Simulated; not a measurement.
# Al2C3: what a guessed cell relaxes into, part 2 of 3

Aim: relax a trial structure of Al2C3 and see where it ends.

DFT PBE, scalar-relativistic, plane waves, PAW. Earlier steps stand in the parts before.

## Step 4: Coarse relaxation

Input file input.yaml:

```yaml
crystal:
  lattice:
    - [3.62017806, 0.0, 0.0]
    - [-1.81008903, 3.13516617, 0.0]
    - [0.0, 0.0, 5.63752904]
  atoms:
    - { symbol: Al, position: [0.33333333, 0.66666667, 0.25] }
    - { symbol: Al, position: [0.66666667, 0.33333333, 0.75] }
    - { symbol: C, position: [0.24999999, 0.24999999, 0.0] }
    - { symbol: C, position: [0.75000001, 0.0, 0.0] }
    - { symbol: C, position: [0.0, 0.75000001, 0.0] }
basis:
  ecutwfc: 420
kpoints:
  mp_grid: { grid: [6, 6, 4] }
hamiltonian:
  xc: pbe
scf:
  occupations: { method: gaussian, width: 0.1 }
  lower_state_search: "off"
output:
  forces: true
  stress: true
  eigenvalues: true
relax:
  adjacent_minimum: "off"
  f_tol: 0.04
  max_steps: 70
  cell: { stress_tol: 0.4 }
```

Launch:

```
$ dft run input.yaml --threads 1 --pin off --max-ram 2560MiB --backend cpu --events-out ev --progress --plain --runs-dir out
```

Output:

```text
Warning: RAYON_NUM_THREADS=1 ignored (pool sized by the plan → 1); use --threads N
Engine: dft, x86_64-unknown-linux-gnu
Pseudopotentials: kind: paw
Pseudopotential: Al, paw, valence charge 3, recommended cutoff 420 eV (normal), Al.paw
Pseudopotential: C, paw, valence charge 4, recommended cutoff 420 eV (normal), C.paw
Functional definition: PBE
  parameter kappa = 0.804
  parameter beta = 0.06672455060314922
  exchange = pbe_x(kappa = kappa, mu = beta*pi^2/3)
  correlation = pbe_c(beta = beta)
Crystal: 5 atoms, lattice volume = 63.985 Å³
Basis set: ecut = 420 eV, 1243 PW (Γ), exchange–correlation on 50×50×80 points (8 copies of the dense FFT grid, shifted against one another)
Bands: 14, of which v1, the nominal top of the filled ones, is band 9 counted from 1 (8 counted from 0)
Symmetry: 6 space group operations
Space group: P321 (ITA 150), of the structure as read, at distance tolerance 4.0e-5 Å
k-points: 24 of 144 (time reversal used)
Non-local potential: Al, projectors of the file, l = 0: 2, l = 1: 2, l = 2: 1
Non-local potential: C, projectors of the file, l = 0: 2, l = 1: 2, l = 2: 1
PAW form: soft (Blöchl's): semilocal exchange-correlation on the pseudo side does not see the compensation charge
PAW one-centre angular grid: Al, 110 points (default); XC on 64 Gauss nodes
PAW one-centre angular grid: C, 110 points (default); XC on 64 Gauss nodes
Initial density: superposition of atomic densities (neutral atoms: chi_scale 0, normalization atom), corrected by the library's trained network
Initial wavefunctions: pseudopotential atomic-orbital guess
Functional: x = pbe(κ = 0.804, μ = 0.2195149727645171), c = pbe(β = 0.06672455060314922)
SCF iter   1: F=—  HF=-1819.291902 eV  |F-HF|=—  |Δ(HF+E_count)|=         —  Δρ=9.95e-3  dr2=6.59e-2  ethr=1.77e-3  ⟨swp⟩=5.5  Hψ=2066  notcnv=0
preconditioner: auto → none  [metal: Δε(μ)=0.018 eV  Ē_g=9.430 eV  σ=0.100 eV  W_gap=0.10  n_scr=8 (ndim 8)  ℏωp=19.7 eV  f_vac=0.000  D(μ)=3.69/eV (n_scr^D=34)  sad-step TF]
SCF iter   2: F=—  HF=-1819.286352 eV  |F-HF|=—  |Δ(HF+E_count)|=   5.55e-3  Δρ=5.71e-3  dr2=2.49e-2  ethr=3.66e-4  ⟨swp⟩=1.0  Hψ=528  notcnv=0
SCF iter   3: F=—  HF=-1819.282856 eV  |F-HF|=—  |Δ(HF+E_count)|=   3.50e-3  Δρ=6.40e-4  dr2=4.26e-4  ethr=1.38e-4  ⟨swp⟩=2.0  Hψ=523  notcnv=0  defer=3
SCF iter   4: F=—  HF=-1819.282836 eV  |F-HF|=—  |Δ(HF+E_count)|=   2.03e-5  Δρ=3.11e-4  dr2=1.97e-4  ethr=2.37e-6  ⟨swp⟩=2.5  Hψ=531  notcnv=0  defer=3
SCF iter   5: F=—  HF=-1819.282798 eV  |F-HF|=—  |Δ(HF+E_count)|=   3.81e-5  Δρ=5.92e-5  dr2=3.00e-6  ethr=1.09e-6  ⟨swp⟩=1.3  Hψ=370  notcnv=0  defer=3
SCF iter   6: F=—  HF=-1819.282839 eV  |F-HF|=—  |Δ(HF+E_count)|=   4.15e-5  Δρ=8.26e-6  dr2=3.62e-8  ethr=5.56e-10  ⟨swp⟩=5.0  Hψ=1615  notcnv=0
SCF iter   7: F=-1819.282839 eV  HF=-1819.282839 eV  |F-HF|=1.39e-11  |Δ(HF+E_count)|=   1.56e-8  Δρ=1.67e-6  dr2=1.22e-9  ethr=2.01e-10  ⟨swp⟩=2.0  Hψ=1099  notcnv=0
SCF 1 converged in 7 iterations: F = -1819.282839 eV  dr2 = 1.22e-9
relax step   1: F+E_penalty+E_count = -1819.28283902 eV  Δ(F+E_penalty+E_count) = +0.000e0 eV  max|allowed force component| = 4.859e0 eV/Å  Δτ_max = 0.0000 Å  P = +12.924 GPa  Ω = 63.985 Å³  (7 SCF iters, dr2 threshold 1.00e-7 eV, accepted)
Crystal: 5 atoms, lattice volume = 67.774 Å³
Basis set: ecut = 420 eV, 1315 PW (Γ), exchange–correlation on 50×50×80 points (8 copies of the dense FFT grid, shifted against one another)
Initial density: handed on by an earlier stage of this run
Initial wavefunctions: those handed on with the density
iter 1 solved again at ethr=1.73e-3 eV; its pass at ethr=3.10e-3 eV (dr2=3.12e-1 eV) is discarded
SCF iter   1: F=—  HF=-1821.180798 eV  |F-HF|=—  |Δ(HF+E_count)|=         —  Δρ=2.12e-2  dr2=3.11e-1  ethr=1.73e-3  ⟨swp⟩=1.0  Hψ=2783  notcnv=0
preconditioner: auto → none  [metal: Δε(μ)=0.058 eV  Ē_g=9.712 eV  σ=0.100 eV  W_gap=0.32  n_scr=8 (ndim 8)  ℏωp=19.1 eV  f_vac=0.000  D(μ)=3.15/eV (n_scr^D=22)]
SCF iter   2: F=—  HF=-1821.108389 eV  |F-HF|=—  |Δ(HF+E_count)|=   7.24e-2  Δρ=7.83e-3  dr2=2.28e-2  ethr=1.73e-3  ⟨swp⟩=3.0  Hψ=600  notcnv=0
SCF iter   3: F=—  HF=-1821.103334 eV  |F-HF|=—  |Δ(HF+E_count)|=   5.06e-3  Δρ=1.72e-3  dr2=2.87e-3  ethr=1.27e-4  ⟨swp⟩=2.2  Hψ=647  notcnv=0
SCF iter   4: F=—  HF=-1821.102911 eV  |F-HF|=—  |Δ(HF+E_count)|=   4.23e-4  Δρ=6.03e-4  dr2=1.32e-4  ethr=1.60e-5  ⟨swp⟩=1.9  Hψ=465  notcnv=0
SCF iter   5: F=—  HF=-1821.102939 eV  |F-HF|=—  |Δ(HF+E_count)|=   2.80e-5  Δρ=1.10e-4  dr2=3.77e-6  ethr=7.32e-7  ⟨swp⟩=1.8  Hψ=478  notcnv=0
SCF iter   6: F=-1821.102940 eV  HF=-1821.102940 eV  |F-HF|=2.52e-8  |Δ(HF+E_count)|=   1.13e-6  Δρ=9.19e-6  dr2=3.15e-8  ethr=2.78e-9  ⟨swp⟩=6.9  Hψ=1716  notcnv=0
SCF 2 converged in 6 iterations: F = -1821.102940 eV  dr2 = 3.15e-8
relax step   2: F+E_penalty+E_count = -1821.10294004 eV  Δ(F+E_penalty+E_count) = -1.820e0 eV  max|allowed force component| = 4.347e0 eV/Å  Δτ_max = 0.0657 Å  P = +5.060 GPa  Ω = 67.774 Å³  energy of the carried Pulay correction = -6.298e-3 eV  (6 SCF iters, dr2 threshold 5.00e-7 eV, accepted)
Crystal: 5 atoms, lattice volume = 69.491 Å³
Basis set: ecut = 420 eV, 1385 PW (Γ), exchange–correlation on 50×50×80 points (8 copies of the dense FFT grid, shifted against one another)
SCF iter   1: F=—  HF=-1820.640292 eV  |F-HF|=—  |Δ(HF+E_count)|=         —  Δρ=7.94e-2  dr2=5.13e0  ethr=3.10e-3  ⟨swp⟩=6.5  Hψ=2263  notcnv=0
preconditioner: auto → none  [metal: Δε(μ)=0.066 eV  Ē_g=9.989 eV  σ=0.100 eV  W_gap=0.33  n_scr=8 (ndim 8)  ℏωp=17.8 eV  f_vac=0.000  D(μ)=1.84/eV (n_scr^D=8)]
SCF iter   2: F=—  HF=-1819.097951 eV  |F-HF|=—  |Δ(HF+E_count)|=    1.54e0  Δρ=2.42e-2  dr2=4.11e-1  ethr=3.10e-3  ⟨swp⟩=2.8  Hψ=874  notcnv=0  defer=14
SCF iter   3: F=—  HF=-1818.976539 eV  |F-HF|=—  |Δ(HF+E_count)|=   1.21e-1  Δρ=3.16e-3  dr2=3.44e-3  ethr=2.28e-3  ⟨swp⟩=2.2  Hψ=688  notcnv=0  defer=14
SCF iter   4: F=—  HF=-1818.977303 eV  |F-HF|=—  |Δ(HF+E_count)|=   7.64e-4  Δρ=5.38e-4  dr2=1.23e-4  ethr=1.91e-5  ⟨swp⟩=2.1  Hψ=647  notcnv=0  defer=14
SCF iter   5: F=—  HF=-1818.977371 eV  |F-HF|=—  |Δ(HF+E_count)|=   6.76e-5  Δρ=1.50e-4  dr2=1.61e-5  ethr=6.82e-7  ⟨swp⟩=2.8  Hψ=535  notcnv=0  defer=14
SCF iter   6: F=—  HF=-1818.977374 eV  |F-HF|=—  |Δ(HF+E_count)|=   2.99e-6  Δρ=2.40e-5  dr2=6.63e-7  ethr=8.96e-8  ⟨swp⟩=2.7  Hψ=470  notcnv=0  defer=14
SCF iter   7: F=-1818.977373 eV  HF=-1818.977373 eV  |F-HF|=9.49e-10  |Δ(HF+E_count)|=   6.90e-8  Δρ=6.39e-6  dr2=3.02e-8  ethr=2.78e-9  ⟨swp⟩=8.2  Hψ=1739  notcnv=0
SCF 3 converged in 7 iterations: F = -1818.977373 eV  dr2 = 3.02e-8
relax step   3: F+E_penalty+E_count = -1818.97737350 eV  Δ(F+E_penalty+E_count) = +2.126e0 eV  max|allowed force component| = 2.209e1 eV/Å  Δτ_max = 0.1958 Å  P = +35.255 GPa  Ω = 69.491 Å³  energy of the carried Pulay correction = -9.033e-3 eV  (7 SCF iters, dr2 threshold 5.00e-7 eV, rejected (line search))
[... from here on, the SCF cycles and remarks between the steps are left out ...]
relax step   4: F+E_penalty+E_count = -1821.92135881 eV  Δ(F+E_penalty+E_count) = -8.184e-1 eV  max|allowed force component| = 2.802e0 eV/Å  Δτ_max = 0.0382 Å  P = +3.364 GPa  Ω = 69.365 Å³  energy of the carried Pulay correction = -8.836e-3 eV  (8 SCF iters, accepted)
relax step   5: F+E_penalty+E_count = -1822.50795250 eV  Δ(F+E_penalty+E_count) = -5.866e-1 eV  max|allowed force component| = 4.589e-1 eV/Å  Δτ_max = 0.0448 Å  P = +4.196 GPa  Ω = 70.426 Å³  energy of the carried Pulay correction = -1.049e-2 eV  (6 SCF iters, dr2 threshold 5.00e-7 eV, accepted)
relax step   6: F+E_penalty+E_count = -1822.86505702 eV  Δ(F+E_penalty+E_count) = -3.571e-1 eV  max|allowed force component| = 5.259e-1 eV/Å  Δτ_max = 0.0193 Å  P = +2.507 GPa  Ω = 70.497 Å³  energy of the carried Pulay correction = -1.060e-2 eV  (6 SCF iters, dr2 threshold 5.00e-7 eV, accepted)
relax step   7: F+E_penalty+E_count = -1823.12703049 eV  Δ(F+E_penalty+E_count) = -2.620e-1 eV  max|allowed force component| = 4.245e-2 eV/Å  Δτ_max = 0.0095 Å  P = +0.417 GPa  Ω = 68.887 Å³  energy of the carried Pulay correction = -8.080e-3 eV  (6 SCF iters, dr2 threshold 5.00e-7 eV, accepted)
relax step   8: F+E_penalty+E_count = -1823.28777890 eV  Δ(F+E_penalty+E_count) = -1.607e-1 eV  max|allowed force component| = 1.766e-1 eV/Å  Δτ_max = 0.0396 Å  P = +0.005 GPa  Ω = 66.017 Å³  energy of the carried Pulay correction = -3.422e-3 eV  (6 SCF iters, dr2 threshold 5.00e-7 eV, accepted)
relax step   9: F+E_penalty+E_count = -1823.37367045 eV  Δ(F+E_penalty+E_count) = -8.589e-2 eV  max|allowed force component| = 1.523e-1 eV/Å  Δτ_max = 0.0723 Å  P = +0.370 GPa  Ω = 62.366 Å³  energy of the carried Pulay correction = +2.807e-3 eV  (6 SCF iters, dr2 threshold 5.00e-7 eV, accepted)
relax step  10: F+E_penalty+E_count = -1823.40038848 eV  Δ(F+E_penalty+E_count) = -2.672e-2 eV  max|allowed force component| = 6.284e-2 eV/Å  Δτ_max = 0.0664 Å  P = +0.622 GPa  Ω = 59.778 Å³  energy of the carried Pulay correction = +7.445e-3 eV  (6 SCF iters, dr2 threshold 5.00e-7 eV, accepted)
relax step  11: F+E_penalty+E_count = -1823.39917669 eV  Δ(F+E_penalty+E_count) = +1.212e-3 eV  max|allowed force component| = 6.418e-2 eV/Å  Δτ_max = 0.0089 Å  P = -0.633 GPa  Ω = 60.373 Å³  energy of the carried Pulay correction = +6.360e-3 eV  (6 SCF iters, dr2 threshold 5.00e-7 eV, rejected (line search))
relax step  12: F+E_penalty+E_count = -1823.40055911 eV  Δ(F+E_penalty+E_count) = -1.706e-4 eV  max|allowed force component| = 1.215e-3 eV/Å  Δτ_max = 0.0044 Å  P = +0.008 GPa  Ω = 60.057 Å³  energy of the carried Pulay correction = +6.935e-3 eV  (6 SCF iters, accepted)
relax step  13: F+E_penalty+E_count = -1823.47284416 eV  Δ(F+E_penalty+E_count) = -7.229e-2 eV  max|allowed force component| = 3.571e-3 eV/Å  Δτ_max = 0.0000 Å  P = +1.052 GPa  Ω = 60.057 Å³  stress off target by 1.64e0 GPa  SCF on the basis re-selected at this cell (its energy is not comparable with the rows above)  (6 SCF iters)
relax step  14: F+E_penalty+E_count = -1823.47540855 eV  Δ(F+E_penalty+E_count) = -2.564e-3 eV  max|allowed force component| = 7.955e-3 eV/Å  Δτ_max = 0.0021 Å  P = +0.052 GPa  Ω = 60.222 Å³  energy of the carried Pulay correction = -2.191e-4 eV  (6 SCF iters, dr2 threshold 5.00e-7 eV, accepted)
iter 1 solved again at ethr=3.53e-8 eV; its pass at ethr=3.10e-3 eV (dr2=6.36e-6 eV) is discarded
SCF iter   1: F=—  HF=-1823.475459 eV  |F-HF|=—  |Δ(HF+E_count)|=         —  Δρ=4.02e-5  dr2=1.01e-7  ethr=3.53e-8  ⟨swp⟩=3.4  Hψ=3092  notcnv=0
preconditioner: auto → none  [insulator: Δε(μ)=0.120 eV  Ē_g=10.621 eV  σ=0.100 eV  W_gap=0.59  n_scr=8 (ndim 8)  ℏωp=20.3 eV  f_vac=0.000  D(μ)=0.98/eV (n_scr^D=2)  ε∞_Penn≈4.7]
SCF iter   2: F=—  HF=-1823.475510 eV  |F-HF|=—  |Δ(HF+E_count)|=   5.08e-5  Δρ=2.06e-5  dr2=2.65e-8  ethr=5.63e-10  ⟨swp⟩=2.0  Hψ=531  notcnv=0
iter 3 did not close the SCF: its close was put off for the readings that it lacked (scf_convergence_deferred on its scf_iter line)
SCF iter   3: F=-1823.475510 eV  HF=-1823.475510 eV  |F-HF|=1.33e-10  |Δ(HF+E_count)|=   2.60e-7  Δρ=1.26e-6  dr2=1.00e-9  ethr=1.47e-10  ⟨swp⟩=2.0  Hψ=555  notcnv=0
iter 4 did not close the SCF: its close was put off for the readings that it lacked (scf_convergence_deferred on its scf_iter line)
SCF iter   4: F=-1823.475510 eV  HF=-1823.475510 eV  |F-HF|=3.18e-11  |Δ(HF+E_count)|=  8.32e-11  Δρ=3.99e-7  dr2=5.51e-11  ethr=5.57e-12  ⟨swp⟩=2.0  Hψ=472  notcnv=0
iter 5 did not close the SCF: its close was put off for the readings that it lacked (scf_convergence_deferred on its scf_iter line)
SCF iter   5: F=-1823.475510 eV  HF=-1823.475510 eV  |F-HF|=4.09e-12  |Δ(HF+E_count)|=  3.27e-11  Δρ=1.40e-7  dr2=7.52e-12  ethr=1.00e-12  ⟨swp⟩=1.0  Hψ=336  notcnv=0
SCF iter   6: F=-1823.475510 eV  HF=-1823.475510 eV  |F-HF|=4.55e-13  |Δ(HF+E_count)|=  5.46e-12  Δρ=1.38e-8  dr2=4.25e-14  ethr=1.00e-12  ⟨swp⟩=1.5  Hψ=811  notcnv=0
SCF 15 converged in 6 iterations: F = -1823.475510 eV  dr2 = 4.25e-14
relax step  15: F+E_penalty+E_count = -1823.47551033 eV  Δ(F+E_penalty+E_count) = -1.018e-4 eV  max|allowed force component| = 8.601e-3 eV/Å  Δτ_max = 0.0000 Å  P = +0.060 GPa  Ω = 60.222 Å³  stress off target by 1.82e-1 GPa  SCF on the basis re-selected at this cell (its energy is not comparable with the rows above)  (6 SCF iters)
basis re-selected at this cell: Δ(F+E_penalty+E_count) = -1.018e-4 eV, ΔP = +0.008 GPa vs the last step (what re-selecting the basis moved, of the pressure what is left beyond the Pulay correction that the steps carried, after the strain that the cell walked since its last selection, with what the two solves' SCF thresholds leave and, on support functions, any second-order correction that the steps lacked; it is no measure of the basis error at this ecutwfc). This SCF's stress stands 1.82e-1 GPa from its target on what of the cell is left free (relax.cell.stress_tol is 4.00e-1 GPa) and its largest allowed force component is 8.60e-3 eV/Å (relax.f_tol is 4.00e-2 eV/Å): within both
SCF converged after 6 iterations
Free energy (F): -1823.475510 eV
Harris-Foulkes:  -1823.475510 eV  (|F-HF|=4.55e-13)
Internal energy: -1823.470627 eV  (E = F + TS)
E sigma→0 (E₀):  -1823.473069 eV
Entropy (-TS):   -0.004883 eV (-0.977 meV/atom)
Fermi energy:    7.610913 eV
--- Per-component energies (eV) ---
  E_band       = 5.061330
  E_kinetic    = 312.503530
  E_local      = -489.060784  (includes V_loc(G=0)·N_el)
  E_nonlocal   = 102.046203
  E_hartree    = 170.229896
  E_xc         = -222.410393
  E_vxc        = -234.905664  (∫ρ·V_xc dr)
  E_paw        = -1231.315454  (= ΣΔE_a)
  E_vpaw       = -25.981762  (= ΣTr[D̂ρ^β])
  E_aug_tail   = 0.000015  (compensation charges beyond the density's cutoff)
  E_ewald      = -465.463639
  E_smearing   = -0.004883  (= −TS)
  E_closure    = -0.000000  (closes the sum)
  Σ components = -1823.475510   (vs F -1823.475510, Δ=0.00e0)
--- Forces (eV/Å), atoms counted from 1 ---
  atom   1  Al     0.00000000     0.00000000    -0.00283791
  atom   2  Al     0.00000000    -0.00000000     0.00283791
  atom   3  C      0.00430063     0.00744890     0.00000000
  atom   4  C     -0.00860125    -0.00000000    -0.00000000
  atom   5  C      0.00430063    -0.00744890    -0.00000000
  max |Σ_I F_I| component: 1.55e-16 eV/Å
--- Stress (GPa, compression-positive) ---
       -0.001496      -0.000000      -0.000000
       -0.000000      -0.001496      -0.000000
       -0.000000      -0.000000       0.182378
  P = ⅓ Tr σ = 0.0598 GPa (0.598 kbar)
--- Band table (eV; the first three rows and the last of 24) ---
  k-point 0: bands = ["-11.3155", "-2.1225", "-1.1916", "-1.1916", "1.0007", "2.5188", "2.5188", "5.1512", "7.4855", "8.6659", "8.6659", "12.5859", "12.5859", "14.0212"]
  k-point 1: bands = ["-11.2549", "-1.9310", "-1.1205", "-1.1112", "-0.0574", "2.6463", "2.6761", "6.0078", "7.8137", "7.8727", "7.9664", "11.3962", "11.6004", "13.2144"]
  k-point 2: bands = ["-11.1924", "-1.3137", "-1.2860", "-1.0365", "-1.0365", "2.8200", "2.8200", "6.4228", "7.2992", "7.2992", "8.2744", "10.7198", "10.7198", "12.0584"]
  k-point 23: bands = ["-10.8936", "-3.1996", "-3.1996", "0.6397", "2.1634", "2.8915", "2.8915", "4.0420", "4.0420", "10.8483", "10.8483", "10.9417", "13.5782", "13.5782"]
--- Relaxed structure (13 steps of the walk, 11 accepted, 2 SCFs on fresh bases) ---
  F+E_penalty+E_count = -1823.47551033 eV   max|allowed force component| = 8.601e-3 eV/Å   (the final SCF, on the basis selected at the relaxed cell)
  cell:  # Å, volume = 60.2221 Å³
    - [4.21016581043021, 0.0, 4.648498774063292e-34]
    - [-2.105082905215105, 3.646110545977261, -3.452999360942869e-33]
    - [7.238883386645855e-34, -5.7911067093166834e-33, 3.9230765172944584]
  atoms:
    - { symbol: Al, position: [0.33333333333333337, 0.6666666666666666, 0.2699115363017635] }
    - { symbol: Al, position: [0.6666666666666667, 0.33333333333333337, 0.7300884636982365] }
    - { symbol: C, position: [0.20121230932464507, 0.20121230932464504, -1.2308395849801666e-19] }
    - { symbol: C, position: [0.7987876906753549, 8.852983901814856e-19, -1.2308395849801688e-19] }
    - { symbol: C, position: [-7.658411103707757e-53, 0.7987876906753549, -1.2308395849801603e-19] }
```

Wall time 57 s (1 thread of Intel Xeon at 2.70GHz, shared host); peak memory 0.36 GiB.

Relaxation path:

| step | E - E(step 1) (eV/cell) | largest force component (eV/Å) | pressure (GPa) | volume (Å³) |
| --- | --- | --- | --- | --- |
| 1 | 0.0000 | 4.8592 | 12.92 | 63.99 |
| 2 | -1.8201 | 4.3466 | 5.06 | 67.77 |
| 3 | 0.3055 | 22.0901 | 35.26 | 69.49 |
| 4 | -2.6385 | 2.8024 | 3.36 | 69.37 |
| 5 | -3.2251 | 0.4589 | 4.20 | 70.43 |
| 6 | -3.5822 | 0.5259 | 2.51 | 70.50 |
| 7 | -3.8442 | 0.0424 | 0.42 | 68.89 |
| 8 | -4.0049 | 0.1766 | 0.00 | 66.02 |
| 9 | -4.0908 | 0.1523 | 0.37 | 62.37 |
| 10 | -4.1175 | 0.0628 | 0.62 | 59.78 |
| 11 | -4.1163 | 0.0642 | -0.63 | 60.37 |
| 12 | -4.1177 | 0.0012 | 0.01 | 60.06 |
| 13 | -4.1900 | 0.0036 | 1.05 | 60.06 |
| 14 | -4.1926 | 0.0080 | 0.05 | 60.22 |
| 15 | -4.1927 | 0.0086 | 0.06 | 60.22 |

Step 1 is the start. Steps 13, 15 each repeat the geometry before them on a plane-wave basis chosen anew, so the energy can jump there without any move. Steps 3, 11 were tried and not accepted.

|  | before | after | change |
| --- | --- | --- | --- |
| a (Å) | 3.620 | 4.210 | +16.3 % |
| b (Å) | 3.620 | 4.210 | +16.3 % |
| c (Å) | 5.638 | 3.923 | -30.4 % |
| volume (Å³/atom) | 12.80 | 12.04 | -5.9 % |
| shortest distance (Å) | 1.568 | 1.467 | -6.4 % |
| space group (0.01 Å) | P321 | P321 | same |

Forces and stress were held to the start's 6 operations: a distortion of lower symmetry was not tested.

## Step 5: Spin check on a coarse mesh

Input file input.yaml:

```yaml
crystal:
  lattice:
    - [4.2101658104, 0.0, 0.0]
    - [-2.1050829052, 3.646110546, 0.0]
    - [0.0, 0.0, 3.9230765173]
  atoms:
    - { symbol: Al, position: [0.3333333333, 0.6666666667, 0.2699115363] }
    - { symbol: Al, position: [0.6666666667, 0.3333333333, 0.7300884637] }
    - { symbol: C, position: [0.2012123093, 0.2012123093, 0.0], spin: 1.0 }
    - { symbol: C, position: [0.7987876907, 0.0, 0.0], spin: 1.0 }
    - { symbol: C, position: [0.0, 0.7987876907, 0.0], spin: 1.0 }
basis:
  ecutwfc: 420
kpoints:
  mp_grid: { grid: [6, 6, 4] }
hamiltonian:
  xc: pbe
scf:
  occupations: { method: gaussian, width: 0.1 }
  lower_state_search: "off"
output:
  forces: true
  stress: true
  eigenvalues: true
  populations: true
magnetization:
  spin_polarized: true
```

Launch:

```
$ dft run input.yaml --threads 1 --pin off --max-ram 2560MiB --backend cpu --events-out ev --progress --plain --runs-dir out
```

Output, cut to the lines that bear on the results:

```text
[...]
SCF converged after 16 iterations
Magnetization: -0.0000 μB (9.0000 up, 9.0000 down)
Absolute magnetization: 0.0000 μB (∫|ρ↑−ρ↓|, with the PAW one-centre terms)
Spin contamination: 0.0000 ħ² per cell (⟨S²⟩ above its minimum at these occupations)
[...]
  k-point 0 ↑: bands = ["-11.3155", "-2.1225", "-1.1916", "-1.1916", "1.0007", "2.5188", "2.5188", "5.1512", "7.4855", "8.6659", "8.6659", "12.5859", "12.5859", "14.0212", "14.5571", "15.0181"]
[...]
--- Löwdin populations: 5 sites ---
  site symbol       q [e]    m [muB]
     0     Al      2.3678    -0.0000
     1     Al      2.3678    -0.0000
     2      C      4.3676    -0.0000
     3      C      4.3676    -0.0000
     4      C      4.3676    -0.0000
  spilling = 0.008984 (of n_electrons = 18.000000)
```

It took 14 s on 1 thread of Intel Xeon at 2.70GHz, shared host; peak memory 0.36 GiB.

Site by site:

```csv
atom,Löwdin electrons
Al1,2.37
Al2,2.37
C3,4.37
C4,4.37
C5,4.37
```

The Löwdin counts miss 0.16 of the 18 electrons, which the atomic orbitals do not span, so they are no charges.

The same cell is solved with trial moments on C. The largest site moment that stays is 0.00 μB and the cell's total 0.00 μB. The workflow keeps spin only above 0.25 μB on a site, so the next run goes without spin.

(Part 2 of 3 ends here.)
